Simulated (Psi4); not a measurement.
# wB97M-V/def2-TZVPPD (sweep point 5) run of H2Zn (SMILES [ZnH2])

Aim: the vertical electron affinity of H2Zn at wB97M-V/def2-TZVPPD (sweep point 5), from 2 runs. 

The results are computed with Psi4 1.11.

### Step 1. The system as given

H2Zn: 3 atoms, total charge 0, spin state singlet. SMILES: `[ZnH2]`. Geometry: relaxed at PBE0-D4/def2-TZVP.

Bond lengths: Zn1–H2 1.544 Å, Zn1–H3 1.544 Å. Angles: H2–Zn1–H3 180.0°.

### Step 2. The energy at wB97M-V/def2-TZVPPD (sweep point 5)

calc.py reads:

```python
import psi4

psi4.set_memory(1600000000)
psi4.set_num_threads(1)
psi4.set_output_file('psi4.out', False)

m = psi4.geometry("""
0 1
Zn    -0.003700    -0.021600    -0.004400
H      0.590600     1.324200     0.465500
H     -0.597900    -1.367400    -0.474400
symmetry c1
""")

psi4.set_options({
    'basis': 'def2-TZVPPD',
    'puream': True,
    'scf_type': 'pk',
    'dft_radial_points': 99,
    'dft_spherical_points': 590,
})

e_tot = psi4.energy('wb97m-v')
print(f'total energy {e_tot:.8f} hartree = {e_tot * 27.211386:.5f} eV')
for k, v in sorted(psi4.core.scalar_variables().items()):
    print(f'{k:45s} {v:18.10f}')
```

On the command line:

```
python calc.py
```

psi4.out:

```text
Psi4 1.11 release

   => Loading Basis Set <=

    Name: DEF2-TZVPPD
    Role: ORBITAL
    Keyword: BASIS

         ---------------------------------------------------------
                                   SCF
                              RKS Reference
                        1 Threads,   1525 MiB Core
         ---------------------------------------------------------

  ==> Geometry <==

    Molecular point group: c1
    Full point group: C1

    Geometry (in Angstrom), charge = 0, multiplicity = 1:

       Center              X                  Y                   Z               Mass
    ------------   -----------------  -----------------  -----------------  -----------------
         ZN          -0.000001398039    -0.000001643669    -0.000000123102    63.929142010000
         H           -0.000001398039    -0.000001643669     1.544401424424     1.007825032230
         H            0.000090079560     0.000105906168    -1.544393615728     1.007825032230

  Running in c1 symmetry.

  Rotational constants: A = 1731019223.04282  B =      3.50641  C =      3.50641 [cm^-1]
  Rotational constants: A = 51894650772125.82031  B = 105119.64135  C = 105119.64114 [MHz]
  Nuclear repulsion =   20.729909730469121

  Charge       = 0
  Multiplicity = 1
  Electrons    = 32
  Nalpha       = 16
  Nbeta        = 16

  ==> Algorithm <==

[... 69 lines left out ...]
    Weights Tolerance      =       1.00E-15
[... 54 lines left out ...]
   @RKS iter SAD: -1777.06840367231257   -1.77707e+03   0.00000e+00
[... 1 line left out ...]
   @RKS iter   2: -1731.37933058946805    4.65585e+01   8.80391e-02 ADIIS/DIIS
[... 1 line left out ...]
   @RKS iter   4: -1780.45194787552714   -8.17988e-01   1.70428e-03 ADIIS/DIIS
[... 1 line left out ...]
   @RKS iter   6: -1780.45609457158866   -3.39445e-04   5.40839e-05 DIIS
[... 1 line left out ...]
   @RKS iter   8: -1780.45610777384195   -2.47342e-07   2.20096e-06 DIIS
[... 1 line left out ...]
  Energy and wave function converged.
[... 26 lines left out ...]

    Final Occupation by Irrep:
              A
    DOCC [    16 ]
    NA   [    16 ]
    NB   [    16 ]

  @RKS Final Energy: -1780.45610778449645

   => Energetics <=

    Nuclear Repulsion Energy =             20.7299097304691209
    One-Electron Energy =               -2524.1172862833905128
    Two-Electron Energy =                 779.7022296127415757
    DFT Exchange-Correlation Energy =     -56.9065349812830164
    Empirical Dispersion Energy =           0.0000000000000000
    VV10 Nonlocal Energy =                  0.1355741369665891
    Total Energy =                      -1780.4561077844964530

Computation Completed

Properties will be evaluated at   0.000000,   0.000000,   0.000000 [a0]

Properties computed using the SCF density matrix

 Multipole Moments:

 ------------------------------------------------------------------------------------
     Multipole            Electronic (a.u.)      Nuclear  (a.u.)        Total (a.u.)
 ------------------------------------------------------------------------------------

 L = 1.  Multiply by 2.5417464519 to convert [e a0] to [Debye]
 Dipole X            :         -0.0001405            0.0000883           -0.0000521
 Dipole Y            :         -0.0001651            0.0001038           -0.0000613
 Dipole Z            :         -0.0000141            0.0000078           -0.0000063
 Magnitude           :                                                    0.0000807

 ------------------------------------------------------------------------------------

	total time  =         52 seconds =       0.87 minutes
```

The script printed:

```text
total energy -1780.45610778 hartree = -48448.67840 eV
CURRENT ENERGY                                  -1780.4561077845
CURRENT REFERENCE ENERGY                        -1780.4561077845
DD SOLVATION ENERGY                                 0.0000000000
DFT FUNCTIONAL TOTAL ENERGY                     -1780.4561077845
DFT TOTAL ENERGY                                -1780.4561077845
DFT VV10 ENERGY                                     0.1355741370
DFT XC ENERGY                                     -56.9065349813
GRID ELECTRONS ALPHA                               15.9999999876
GRID ELECTRONS BETA                                15.9999999876
GRID ELECTRONS TOTAL                               31.9999999752
NUCLEAR REPULSION ENERGY                           20.7299097305
ONE-ELECTRON ENERGY                             -2524.1172862834
PCM POLARIZATION ENERGY                             0.0000000000
PE ENERGY                                           0.0000000000
SCF ITERATION ENERGY                            -1780.4561077845
SCF ITERATIONS                                      9.0000000000
SCF TOTAL ENERGY                                -1780.4561077845
TWO-ELECTRON ENERGY                               779.7022296127
XC GRID RADIAL POINTS                              99.0000000000
XC GRID SPHERICAL POINTS                          590.0000000000
XC GRID TOTAL POINTS                           170074.0000000000
```

Run time: 54 s. Hardware: 1 thread of Intel Xeon Platinum 8259CL at 2.50GHz (Skylake/Cascade Lake), shared host; peak memory 0.89 GiB.

### Step 3. The doublet anion

calc.py reads:

```python
import psi4

psi4.set_memory('1600 MB')
psi4.set_num_threads(1)
psi4.set_output_file('run.log', False)

geom = psi4.geometry("""
-1 2
Zn    -0.003700    -0.021600    -0.004400
H      0.590600     1.324200     0.465500
H     -0.597900    -1.367400    -0.474400
symmetry c1
""")

psi4.set_options({
    'basis': 'def2-TZVPPD',
    'reference': 'uks',
    'puream': True,
    'scf_type': 'pk',
    'dft_radial_points': 99,
    'dft_spherical_points': 590,
    'maxiter': 150,
})

energy_value, wavefunction = psi4.energy('WB97M-V', return_wfn=True)
print('E =', round(energy_value, 9))
```

On the command line:

```
python calc.py
```

run.log (excerpt; [...] marks lines left out):

```text
[...]
   @UKS iter   2: -1730.06272364253186    4.74486e+01   8.86002e-02 ADIIS/DIIS
[...]
   @UKS iter  10: -1780.43380479494272   -2.20466e-08   3.18826e-07 DIIS
[...]
   @S^2 Observed:                7.515100761E-01
[...]
  @UKS Final Energy: -1780.43380479494272
   => Energetics <=
    Nuclear Repulsion Energy =             20.7299097304691209
    One-Electron Energy =               -2530.0426061543657852
    Two-Electron Energy =                 785.6663819182972475
    DFT Exchange-Correlation Energy =     -56.9254479689295252
    Empirical Dispersion Energy =           0.0000000000000000
    VV10 Nonlocal Energy =                  0.1379576795863938
    Total Energy =                      -1780.4338047949427164
[...]
 Multipole Moments:
 ------------------------------------------------------------------------------------
     Multipole            Electronic (a.u.)      Nuclear  (a.u.)        Total (a.u.)
 ------------------------------------------------------------------------------------
 L = 1.  Multiply by 2.5417464519 to convert [e a0] to [Debye]
 Dipole X            :         -0.0001114            0.0000883           -0.0000231
 Dipole Y            :         -0.0001857            0.0001038           -0.0000818
 Dipole Z            :         -0.0000146            0.0000078           -0.0000068
 Magnitude           :                                                    0.0000853
[...]
```

The script printed:

```text
E = -1780.433804795
```

Run time: 85 s. Hardware: 1 thread of Intel Xeon Platinum 8259CL at 2.50GHz (Skylake/Cascade Lake), shared host; peak memory 0.89 GiB.

### Step 4. What came out

At wB97M-V/def2-TZVPPD (sweep point 5):

| quantity | value |
| --- | --- |
| singlet H2Zn: total energy | -1780.45611 Eh |
| singlet H2Zn: dipole moment | 0.00 D |
| singlet H2Zn: HOMO energy | -10.22 eV |
| singlet H2Zn: LUMO energy | 0.27 eV |
| singlet H2Zn: HOMO–LUMO gap | 10.50 eV |
| doublet anion: total energy | -1780.43380 Eh |
| doublet anion: HOMO energy (highest over α and β) | 0.68 eV |
| doublet anion: LUMO energy (lowest over α and β) | 3.55 eV |
| doublet anion: ⟨S²⟩ | 0.752 |
| vertical electron affinity (to the doublet anion) | -0.607 eV |

The anion lies 0.61 eV (58.6 kJ/mol) above the neutral: the electron isn't bound at this level, and such a value depends on the basis. The HOMO of this anion lies above zero, so its frontier levels hang on the basis. The HOMO (doublet anion) lies at positive energy, 0.68 eV: either the electron is unbound or self-interaction and a compact basis push the level up; values depend on the basis.
